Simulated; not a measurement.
# LaSi3Pt: elastic constants, part 3 of 4

Aim: for LaSi3Pt, find the equilibrium cell, relax to small forces and stress and get the elastic tensor.

DFT r2SCAN, scalar-relativistic, plane waves, PAW.

## 4. A stricter relaxation, with the smearing for a metal

The response runs start from a cell at rest, found with their own mesh and filling of the bands.

Contents of input.yaml:

```yaml
crystal:
  lattice:
    - [-2.1823013662, 2.1823013662, 4.8245415489]
    - [2.1823013662, -2.1823013662, 4.8245415489]
    - [2.1823013662, 2.1823013662, -4.8245415489]
  atoms:
    - { symbol: La, position: [0.6018082778, 0.6018082778, 0.0] }
    - { symbol: Si, position: [0.8635011159, 0.3635011159, 0.5] }
    - { symbol: Si, position: [0.3635011159, 0.8635011159, 0.5] }
    - { symbol: Si, position: [-0.000791398, -0.000791398, 0.0] }
    - { symbol: Pt, position: [0.2520788785, 0.2520788785, 0.0] }
basis:
  ecutwfc: 500
kpoints:
  mp_grid: { grid: [12, 12, 12] }
hamiltonian:
  xc: r2scan
scf:
  occupations: { method: fermi_dirac, width: 0.15 }
output:
  forces: true
  stress: true
  eigenvalues: true
relax:
  adjacent_minimum: "off"
  f_tol: 0.001
  max_steps: 60
  cell: { stress_tol: 0.01 }
```

On the command line:

```console
$ dft run input.yaml --threads 4 --pin off --max-ram 10240MiB --backend cpu --events-out ev --progress --plain --runs-dir out
```

The program printed:

```text
Warning: RAYON_NUM_THREADS=4 ignored (pool sized by the plan → 4); use --threads N
band count auto-derived: 27 (N_el = 41.0; filled up to band 21; 26 by the electrons, moments and atoms)
Engine: dft, aarch64-unknown-linux-gnu
Pseudopotentials: kind: paw
Pseudopotential: La, paw, valence charge 11, recommended cutoff 500 eV (meta_gga), La.paw
Pseudopotential: Si, paw, valence charge 4, recommended cutoff 500 eV (meta_gga), Si.paw
Pseudopotential: Pt, paw, valence charge 18, recommended cutoff 500 eV (meta_gga), Pt.paw
Functional definition: r2SCAN
  parameter k0 = 0.174
  parameter k1 = 0.065
  parameter a1 = 4.9479
  exchange = r2scan_x(k0 = k0, k1 = k1, a1 = a1)
  correlation = r2scan_c
Crystal: 5 atoms, lattice volume = 91.906 Å³
Basis set: ecut = 500 eV, 2345 PW (Γ), exchange–correlation on 180×180×180 points (64 copies of the dense FFT grid, shifted against one another)
Bands: 27, of which v1, the nominal top of the filled ones, is band 21 counted from 1 (20 counted from 0)
Symmetry: 8 space group operations
Space group: I4mm (ITA 107), of the structure as read, at distance tolerance 4.5e-5 Å
k-points: 163 of 1728 (time reversal used)
Non-local potential: La, projectors of the file, l = 0: 3, l = 1: 2, l = 2: 2, l = 3: 3
Non-local potential: Si, projectors of the file, l = 0: 2, l = 1: 2, l = 2: 2
Non-local potential: Pt, projectors of the file, l = 0: 3, l = 1: 2, l = 2: 2, l = 3: 1
PAW form: soft (Blöchl's): semilocal exchange-correlation on the pseudo side does not see the compensation charge
PAW frozen core: La, regenerated for the run's functional (the file was generated under x = pbe(κ = 0.804, μ = 0.2195149727645171), c = pbe(β = 0.06672455060314922))
PAW frozen core: Si, regenerated for the run's functional (the file was generated under x = pbe(κ = 0.804, μ = 0.2195149727645171), c = pbe(β = 0.06672455060314922))
PAW frozen core: Pt, regenerated for the run's functional (the file was generated under x = pbe(κ = 0.804, μ = 0.2195149727645171), c = pbe(β = 0.06672455060314922))
PAW one-centre angular grid: La, 974 points (default); XC on 160 Gauss nodes
PAW one-centre angular grid: Si, 302 points (default); XC on 160 Gauss nodes
PAW one-centre angular grid: Pt, 590 points (default); XC on 160 Gauss nodes
Initial density: superposition of atomic densities (neutral atoms: chi_scale 0, normalization atom), corrected by the library's trained network
Initial wavefunctions: pseudopotential atomic-orbital guess
Functional: x = r2scan, c = r2scan; τ floored in thin density (d = 2e-4 eV/Å³)
SCF iter   1: F=—  HF=-20723.074505 eV  |F-HF|=—  |Δ(HF+E_count)|=         —  Δρ=1.24e-2  dr2=2.97e-1  dr2_τ=6.17e-2  ethr=1.77e-3  ⟨swp⟩=5.1  Hψ=19694  notcnv=0
preconditioner: auto → Kerker (q_TF=auto, 2.385 Å⁻¹)  [metal: Δε(μ)=0.021 eV  Ē_g=9.719 eV  σ=0.150 eV  W_gap=0.04  n_scr=14 (ndim 8)  ℏωp=21.6 eV  f_vac=0.000  D(μ)=1.25/eV (n_scr^D=2)]
SCF iter   2: F=—  HF=-20723.128761 eV  |F-HF|=—  |Δ(HF+E_count)|=   5.43e-2  Δρ=5.23e-3  dr2=4.57e-2  dr2_τ=8.09e-3  ethr=7.25e-4  ⟨swp⟩=2.4  Hψ=8336  notcnv=0
SCF iter   3: F=—  HF=-20723.125230 eV  |F-HF|=—  |Δ(HF+E_count)|=   3.53e-3  Δρ=2.52e-3  dr2=1.06e-2  dr2_τ=2.65e-4  ethr=1.11e-4  ⟨swp⟩=2.3  Hψ=5988  notcnv=0
SCF iter   4: F=—  HF=-20723.124529 eV  |F-HF|=—  |Δ(HF+E_count)|=   7.01e-4  Δρ=6.04e-4  dr2=4.38e-4  dr2_τ=1.89e-5  ethr=2.59e-5  ⟨swp⟩=2.8  Hψ=7947  notcnv=0
SCF iter   5: F=—  HF=-20723.124632 eV  |F-HF|=—  |Δ(HF+E_count)|=   1.03e-4  Δρ=1.55e-4  dr2=3.47e-5  dr2_τ=1.24e-6  ethr=1.07e-6  ⟨swp⟩=2.0  Hψ=6959  notcnv=0
SCF iter   6: F=—  HF=-20723.124705 eV  |F-HF|=—  |Δ(HF+E_count)|=   7.35e-5  Δρ=4.52e-5  dr2=4.13e-6  dr2_τ=1.24e-7  ethr=8.47e-8  ⟨swp⟩=2.0  Hψ=7189  notcnv=0
SCF iter   7: F=—  HF=-20723.124705 eV  |F-HF|=—  |Δ(HF+E_count)|=   2.07e-7  Δρ=1.15e-5  dr2=2.14e-7  dr2_τ=6.87e-9  ethr=1.01e-8  ⟨swp⟩=2.0  Hψ=7134  notcnv=0
SCF iter   8: F=-20723.124705 eV  HF=-20723.124705 eV  |F-HF|=5.62e-9  |Δ(HF+E_count)|=   7.22e-8  Δρ=3.26e-6  dr2=1.66e-8  dr2_τ=1.36e-9  ethr=2.44e-10  ⟨swp⟩=6.9  Hψ=19893  notcnv=0
SCF 1 converged in 8 iterations: F = -20723.124705 eV  dr2 = 1.66e-8
relax step   1: F+E_penalty+E_count = -20723.12470509 eV  Δ(F+E_penalty+E_count) = +0.000e0 eV  max|allowed force component| = 4.058e-2 eV/Å  Δτ_max = 0.0000 Å  P = -0.006 GPa  Ω = 91.906 Å³  (8 SCF iters, dr2 threshold 1.00e-7 eV, accepted)
Crystal: 5 atoms, lattice volume = 91.874 Å³
Initial density: handed on by an earlier stage of this run
Initial wavefunctions: those handed on with the density
iter 1 solved again at ethr=1.92e-6 eV; its pass at ethr=3.10e-3 eV (dr2=7.87e-4 eV) is discarded
SCF iter   1: F=—  HF=-20723.122407 eV  |F-HF|=—  |Δ(HF+E_count)|=         —  Δρ=5.95e-4  dr2=8.00e-4  dr2_τ=3.53e-3  ethr=1.92e-6  ⟨swp⟩=2.6  Hψ=24921  notcnv=0
preconditioner: auto → Kerker (q_TF=auto, 2.385 Å⁻¹)  [metal: Δε(μ)=0.010 eV  Ē_g=9.412 eV  σ=0.150 eV  W_gap=0.02  n_scr=14 (ndim 8)  ℏωp=21.6 eV  f_vac=0.000  D(μ)=1.32/eV (n_scr^D=10)]
SCF iter   2: F=—  HF=-20723.124608 eV  |F-HF|=—  |Δ(HF+E_count)|=   2.20e-3  Δρ=3.70e-4  dr2=2.85e-4  dr2_τ=4.24e-6  ethr=1.92e-6  ⟨swp⟩=2.0  Hψ=7214  notcnv=0
SCF iter   3: F=—  HF=-20723.124558 eV  |F-HF|=—  |Δ(HF+E_count)|=   5.00e-5  Δρ=1.13e-4  dr2=3.29e-5  dr2_τ=3.02e-6  ethr=6.95e-7  ⟨swp⟩=2.3  Hψ=6946  notcnv=0
SCF iter   4: F=—  HF=-20723.124614 eV  |F-HF|=—  |Δ(HF+E_count)|=   5.63e-5  Δρ=6.86e-5  dr2=6.02e-6  dr2_τ=1.36e-7  ethr=8.02e-8  ⟨swp⟩=2.8  Hψ=7174  notcnv=0
SCF iter   5: F=—  HF=-20723.124615 eV  |F-HF|=—  |Δ(HF+E_count)|=   9.07e-7  Δρ=3.44e-5  dr2=1.53e-6  dr2_τ=1.96e-7  ethr=1.47e-8  ⟨swp⟩=2.7  Hψ=7300  notcnv=0
SCF iter   6: F=-20723.124615 eV  HF=-20723.124615 eV  |F-HF|=1.38e-8  |Δ(HF+E_count)|=   2.71e-7  Δρ=6.36e-6  dr2=4.20e-8  dr2_τ=1.30e-9  ethr=2.51e-10  ⟨swp⟩=3.8  Hψ=20786  notcnv=0
SCF 2 converged in 6 iterations: F = -20723.124615 eV  dr2 = 4.20e-8
relax step   2: F+E_penalty+E_count = -20723.12461541 eV  Δ(F+E_penalty+E_count) = +8.968e-5 eV  max|allowed force component| = 5.890e-2 eV/Å  Δτ_max = 0.0089 Å  P = -0.001 GPa  Ω = 91.874 Å³  energy of the carried Pulay correction = +5.857e-6 eV  (6 SCF iters, dr2 threshold 1.03e-7 eV, rejected (line search))
Crystal: 5 atoms, lattice volume = 91.888 Å³
iter 1 solved again at ethr=6.61e-7 eV; its pass at ethr=3.10e-3 eV (dr2=2.71e-4 eV) is discarded
SCF iter   1: F=—  HF=-20723.124184 eV  |F-HF|=—  |Δ(HF+E_count)|=         —  Δρ=3.37e-4  dr2=2.73e-4  dr2_τ=9.96e-4  ethr=6.61e-7  ⟨swp⟩=2.7  Hψ=24799  notcnv=0
preconditioner: auto → Kerker (q_TF=auto, 2.385 Å⁻¹)  [metal: Δε(μ)=0.013 eV  Ē_g=9.410 eV  σ=0.150 eV  W_gap=0.02  n_scr=14 (ndim 8)  ℏωp=21.6 eV  f_vac=0.000  D(μ)=1.31/eV (n_scr^D=10)]
SCF iter   2: F=—  HF=-20723.124855 eV  |F-HF|=—  |Δ(HF+E_count)|=   6.70e-4  Δρ=2.08e-4  dr2=9.80e-5  dr2_τ=1.34e-6  ethr=6.61e-7  ⟨swp⟩=2.0  Hψ=7081  notcnv=0
SCF iter   3: F=—  HF=-20723.124835 eV  |F-HF|=—  |Δ(HF+E_count)|=   2.02e-5  Δρ=6.33e-5  dr2=1.04e-5  dr2_τ=9.94e-7  ethr=2.39e-7  ⟨swp⟩=2.2  Hψ=6886  notcnv=0
SCF iter   4: F=—  HF=-20723.124832 eV  |F-HF|=—  |Δ(HF+E_count)|=   3.09e-6  Δρ=3.78e-5  dr2=1.79e-6  dr2_τ=4.21e-8  ethr=2.54e-8  ⟨swp⟩=2.8  Hψ=7265  notcnv=0
SCF iter   5: F=—  HF=-20723.124891 eV  |F-HF|=—  |Δ(HF+E_count)|=   5.99e-5  Δρ=1.78e-5  dr2=3.97e-7  dr2_τ=6.08e-8  ethr=4.37e-9  ⟨swp⟩=2.0  Hψ=6706  notcnv=0
SCF iter   6: F=—  HF=-20723.124892 eV  |F-HF|=—  |Δ(HF+E_count)|=   8.42e-8  Δρ=3.27e-6  dr2=1.06e-8  dr2_τ=4.50e-10  ethr=9.68e-10  ⟨swp⟩=2.0  Hψ=6900  notcnv=0
SCF iter   7: F=—  HF=-20723.124892 eV  |F-HF|=—  |Δ(HF+E_count)|=   7.62e-9  Δρ=5.02e-7  dr2=1.79e-10  dr2_τ=6.09e-11  ethr=2.59e-11  ⟨swp⟩=2.0  Hψ=7094  notcnv=0
SCF iter   8: F=—  HF=-20723.124892 eV  |F-HF|=—  |Δ(HF+E_count)|=  1.56e-10  Δρ=1.38e-7  dr2=1.58e-11  dr2_τ=5.69e-13  ethr=1.00e-12  ⟨swp⟩=2.0  Hψ=7154  notcnv=0
SCF iter   9: F=-20723.124892 eV  HF=-20723.124892 eV  |F-HF|=7.28e-12  |Δ(HF+E_count)|=  3.64e-12  Δρ=3.64e-8  dr2=1.05e-12  dr2_τ=1.59e-13  ethr=1.00e-12  ⟨swp⟩=5.2  Hψ=18546  notcnv=0
SCF 3 converged in 9 iterations: F = -20723.124892 eV  dr2 = 1.05e-12
relax step   3: F+E_penalty+E_count = -20723.12489158 eV  Δ(F+E_penalty+E_count) = -1.865e-4 eV  max|allowed force component| = 1.829e-3 eV/Å  Δτ_max = 0.0036 Å  P = -0.003 GPa  Ω = 91.888 Å³  energy of the carried Pulay correction = +3.233e-6 eV  (9 SCF iters, accepted)
Crystal: 5 atoms, lattice volume = 91.886 Å³
iter 1 solved again at ethr=1.27e-9 eV; its pass at ethr=3.10e-3 eV (dr2=5.20e-7 eV) is discarded
SCF iter   1: F=—  HF=-20723.124892 eV  |F-HF|=—  |Δ(HF+E_count)|=         —  Δρ=1.29e-5  dr2=4.63e-7  dr2_τ=3.69e-7  ethr=1.27e-9  ⟨swp⟩=2.1  Hψ=24926  notcnv=0
preconditioner: auto → Kerker (q_TF=auto, 2.385 Å⁻¹)  [metal: Δε(μ)=0.010 eV  Ē_g=9.410 eV  σ=0.150 eV  W_gap=0.02  n_scr=14 (ndim 8)  ℏωp=21.6 eV  f_vac=0.000  D(μ)=1.31/eV (n_scr^D=10)]
SCF iter   2: F=—  HF=-20723.124893 eV  |F-HF|=—  |Δ(HF+E_count)|=   4.73e-7  Δρ=7.59e-6  dr2=1.58e-7  dr2_τ=2.57e-9  ethr=1.13e-9  ⟨swp⟩=2.0  Hψ=7083  notcnv=0
SCF iter   3: F=—  HF=-20723.124893 eV  |F-HF|=—  |Δ(HF+E_count)|=   2.94e-8  Δρ=2.95e-6  dr2=2.13e-8  dr2_τ=2.95e-9  ethr=3.85e-10  ⟨swp⟩=2.6  Hψ=6798  notcnv=0
SCF iter   4: F=—  HF=-20723.124893 eV  |F-HF|=—  |Δ(HF+E_count)|=   2.20e-9  Δρ=1.22e-6  dr2=1.91e-9  dr2_τ=5.55e-11  ethr=5.20e-11  ⟨swp⟩=2.2  Hψ=6233  notcnv=0
SCF iter   5: F=—  HF=-20723.124893 eV  |F-HF|=—  |Δ(HF+E_count)|=  6.15e-10  Δρ=4.83e-7  dr2=2.24e-10  dr2_τ=3.06e-11  ethr=4.66e-12  ⟨swp⟩=2.0  Hψ=6890  notcnv=0
SCF iter   6: F=-20723.124893 eV  HF=-20723.124893 eV  |F-HF|=1.09e-11  |Δ(HF+E_count)|=  1.24e-10  Δρ=7.09e-8  dr2=4.18e-12  dr2_τ=2.07e-13  ethr=1.00e-12  ⟨swp⟩=4.0  Hψ=14570  notcnv=0
SCF 4 converged in 6 iterations: F = -20723.124893 eV  dr2 = 4.18e-12
relax step   4: F+E_penalty+E_count = -20723.12489260 eV  Δ(F+E_penalty+E_count) = -1.023e-6 eV  max|allowed force component| = 7.495e-4 eV/Å  Δτ_max = 0.0002 Å  P = -0.001 GPa  Ω = 91.886 Å³  energy of the carried Pulay correction = +3.591e-6 eV  (6 SCF iters, dr2 threshold 2.09e-10 eV, accepted)
Initial wavefunctions: pseudopotential atomic-orbital guess (no wavefunctions were taken with the density)
iter 1 solved again at ethr=8.76e-8 eV; its pass at ethr=3.10e-3 eV (dr2=3.59e-5 eV) is discarded
SCF iter   1: F=—  HF=-20723.124827 eV  |F-HF|=—  |Δ(HF+E_count)|=         —  Δρ=1.74e-6  dr2=4.13e-10  dr2_τ=2.84e-9  ethr=8.76e-8  ⟨swp⟩=4.2  Hψ=33468  notcnv=0
eigensolver tolerance schedule: the retry pair's looser diagonalisation over-reported the residual by 86910.58 of it (diagonalisation noise at an unbounded share of the residual, at the tolerance the schedule requests for it); recorded, not acted on — ethr = c·dr2/N_el stays at c = 1.0e-1
SCF iter   2: F=—  HF=-20723.124889 eV  |F-HF|=—  |Δ(HF+E_count)|=   6.22e-5  Δρ=9.23e-7  dr2=1.26e-10  dr2_τ=1.37e-10  ethr=1.01e-12  ⟨swp⟩=3.8  Hψ=12294  notcnv=0
SCF iter   3: F=—  HF=-20723.124889 eV  |F-HF|=—  |Δ(HF+E_count)|=  3.20e-10  Δρ=2.87e-7  dr2=2.00e-11  dr2_τ=1.63e-11  ethr=1.00e-12  ⟨swp⟩=2.8  Hψ=7259  notcnv=0
SCF iter   4: F=-20723.124889 eV  HF=-20723.124889 eV  |F-HF|=3.64e-12  |Δ(HF+E_count)|=  2.91e-11  Δρ=4.62e-8  dr2=9.16e-13  dr2_τ=5.32e-13  ethr=1.00e-12  ⟨swp⟩=4.3  Hψ=19885  notcnv=0
SCF 5 converged in 4 iterations: F = -20723.124889 eV  dr2 = 9.16e-13
relax step   5: F+E_penalty+E_count = -20723.12488907 eV  Δ(F+E_penalty+E_count) = +3.531e-6 eV  max|allowed force component| = 7.523e-4 eV/Å  Δτ_max = 0.0000 Å  P = -0.001 GPa  Ω = 91.886 Å³  stress off target by 3.49e-3 GPa  SCF on the basis re-selected at this cell (its energy is not comparable with the rows above)  (4 SCF iters)
basis re-selected at this cell: Δ(F+E_penalty+E_count) = +3.531e-6 eV, ΔP = +0.000 GPa vs the last step (what re-selecting the basis moved, of the pressure what is left beyond the Pulay correction that the steps carried, after the strain that the cell walked since its last selection, with what the two solves' SCF thresholds leave and, on support functions, any second-order correction that the steps lacked; it is no measure of the basis error at this ecutwfc). This SCF's stress stands 3.49e-3 GPa from its target on what of the cell is left free (relax.cell.stress_tol is 1.00e-2 GPa) and its largest allowed force component is 7.52e-4 eV/Å (relax.f_tol is 1.00e-3 eV/Å): within both
SCF converged after 4 iterations
Free energy (F): -20723.124889 eV
Harris-Foulkes:  -20723.124889 eV  (|F-HF|=3.64e-12)
Internal energy: -20723.025923 eV  (E = F + TS)
E sigma→0 (E₀):  -20723.075406 eV
Entropy (-TS):   -0.098966 eV (-19.793 meV/atom)
Fermi energy:    13.549724 eV
--- Per-component energies (eV) ---
  E_band       = -280.736296
  E_kinetic    = 955.990940
  E_local      = -3004.602729  (includes V_loc(G=0)·N_el)
  E_nonlocal   = 366.370800
  E_hartree    = 1193.808381
  E_xc         = -541.493080
  E_vxc        = -655.084070  (∫ρ·V_xc dr)
  E_paw        = -16475.281677  (= ΣΔE_a)
  E_vpaw       = -367.599651  (= ΣTr[D̂ρ^β])
  E_aug_tail   = 0.000147  (compensation charges beyond the density's cutoff)
  E_vtau       = 36.571478  (kinetic-family band-sum trace: ∫τ·v_τ [+ j·A + Jᵃ·Aᵃ] dr)
  E_ewald      = -3217.426425
  E_core_change = -0.392281  (= ΣΔE_core)
  E_smearing   = -0.098966  (= −TS)
  E_closure    = 0.000000  (closes the sum)
  Σ components = -20723.124889   (vs F -20723.124889, Δ=0.00e0)
--- Forces (eV/Å), atoms counted from 1 ---
  atom   1  La     0.00000000     0.00000000    -0.00075246
  atom   2  Si    -0.00000000    -0.00000000     0.00005720
  atom   3  Si     0.00000000    -0.00000000     0.00005720
  atom   4  Si    -0.00000000    -0.00000000     0.00019158
  atom   5  Pt     0.00000000    -0.00000000     0.00044583
  max |Σ_I F_I| component: 6.31e-7 eV/Å
--- Stress (GPa, compression-positive) ---
       -0.002879       0.000000      -0.000000
        0.000000      -0.002879      -0.000000
       -0.000000      -0.000000       0.003494
  P = ⅓ Tr σ = -0.0008 GPa (-0.008 kbar)
--- Band table (eV; the first three rows and the last of 163) ---
  k-point 0: bands = ["-88.0724", "-41.6816", "-41.6816", "-41.6806", "-20.3784", "-3.9150", "-3.6620", "-3.6620", "0.7828", "5.9310", "6.2740", "7.2907", "7.2907", "8.8537", "8.9384", "9.5937", "9.7886", "10.7054", "10.7054", "13.2308", "13.2308", "14.1321", "14.4185", "15.6348", "15.7467", "15.7467", "16.0546"]
  k-point 1: bands = ["-88.0724", "-41.6817", "-41.6817", "-41.6806", "-20.3765", "-3.9103", "-3.6934", "-3.6783", "0.9231", "5.7200", "6.2185", "7.1883", "7.3666", "8.8864", "9.0040", "9.6902", "9.7358", "10.9097", "10.9401", "12.4465", "12.8980", "14.2900", "14.7835", "15.7006", "15.7274", "15.7335", "16.0639"]
  k-point 2: bands = ["-88.0724", "-41.6819", "-41.6819", "-41.6805", "-20.3712", "-3.8996", "-3.7658", "-3.7226", "1.3119", "5.2687", "6.0317", "7.1260", "7.5609", "8.7094", "9.0705", "9.6109", "9.9084", "10.9509", "11.3982", "11.7918", "12.6045", "14.4819", "15.3190", "15.5960", "15.6845", "15.7266", "16.0832"]
  k-point 162: bands = ["-88.0724", "-41.6816", "-41.6816", "-41.6806", "-20.3755", "-4.1258", "-3.6710", "-3.6710", "1.8607", "4.6725", "5.6527", "7.7014", "7.7014", "7.8529", "8.9961", "9.9970", "9.9970", "10.4669", "12.4869", "14.0311", "14.0311", "15.0060", "15.2245", "15.3758", "15.4489", "15.7839", "15.7839"]
--- Relaxed structure (4 steps of the walk, 3 accepted, 1 SCFs on fresh bases) ---
  F+E_penalty+E_count = -20723.12488907 eV   max|allowed force component| = 7.523e-4 eV/Å   (the final SCF, on the basis selected at the relaxed cell)
  cell:  # Å, volume = 91.8864 Å³
    - [-2.180937579923197, 2.180937579923197, 4.829531574919476]
    - [2.180937579923197, -2.180937579923197, 4.829531574919476]
    - [2.180937579923197, 2.180937579923197, -4.829531574919476]
  atoms:
    - { symbol: La, position: [0.6021656196333193, 0.6021656196333193, -1.7309523471173768e-34] }
    - { symbol: Si, position: [0.8634103063373433, 0.36341030633734334, 0.5] }
    - { symbol: Si, position: [0.36341030633734334, 0.8634103063373433, 0.5] }
    - { symbol: Si, position: [-0.0007771588708456162, -0.0007771588708456162, -4.973716857637879e-34] }
    - { symbol: Pt, position: [0.25188891666283986, 0.25188891666283986, 7.767241951757258e-35] }
```

Run time: 2 min. Hardware: 4 threads of Arm Neoverse V2, shared host; peak memory 1 GiB.

The steps of the relaxation:

| step | E - E(step 1) (eV/cell) | largest force component (eV/Å) | pressure (GPa) | volume (Å³) |
| --- | --- | --- | --- | --- |
| 1 | 0.0000 | 0.0406 | -0.01 | 91.91 |
| 2 | 0.0001 | 0.0589 | 0.00 | 91.87 |
| 3 | -0.0002 | 0.0018 | 0.00 | 91.89 |
| 4 | -0.0002 | 0.0007 | 0.00 | 91.89 |
| 5 | -0.0002 | 0.0008 | 0.00 | 91.89 |

Step 1 is the start. Step 5 repeats the geometry before it on a plane-wave basis chosen anew for that cell, so its energy need not be comparable with the rows above. Step 2 was tried and not accepted.

Lengths and angles in the start's conventional setting:

|  | before | after | change |
| --- | --- | --- | --- |
| a (Å) | 4.365 | 4.362 | -0.1 % |
| b (Å) | 4.365 | 4.362 | -0.1 % |
| c (Å) | 9.649 | 9.659 | +0.1 % |
| volume (Å³/atom) | 18.38 | 18.38 | 0.0 % |
| shortest distance (Å) | 2.433 | 2.432 | 0.0 % |
| space group (0.01 Å) | I4mm | I4mm | same |

The run keeps the 8 symmetry operations of the start, so it could not have lowered the symmetry.

(Part 3 of 4 ends here.)
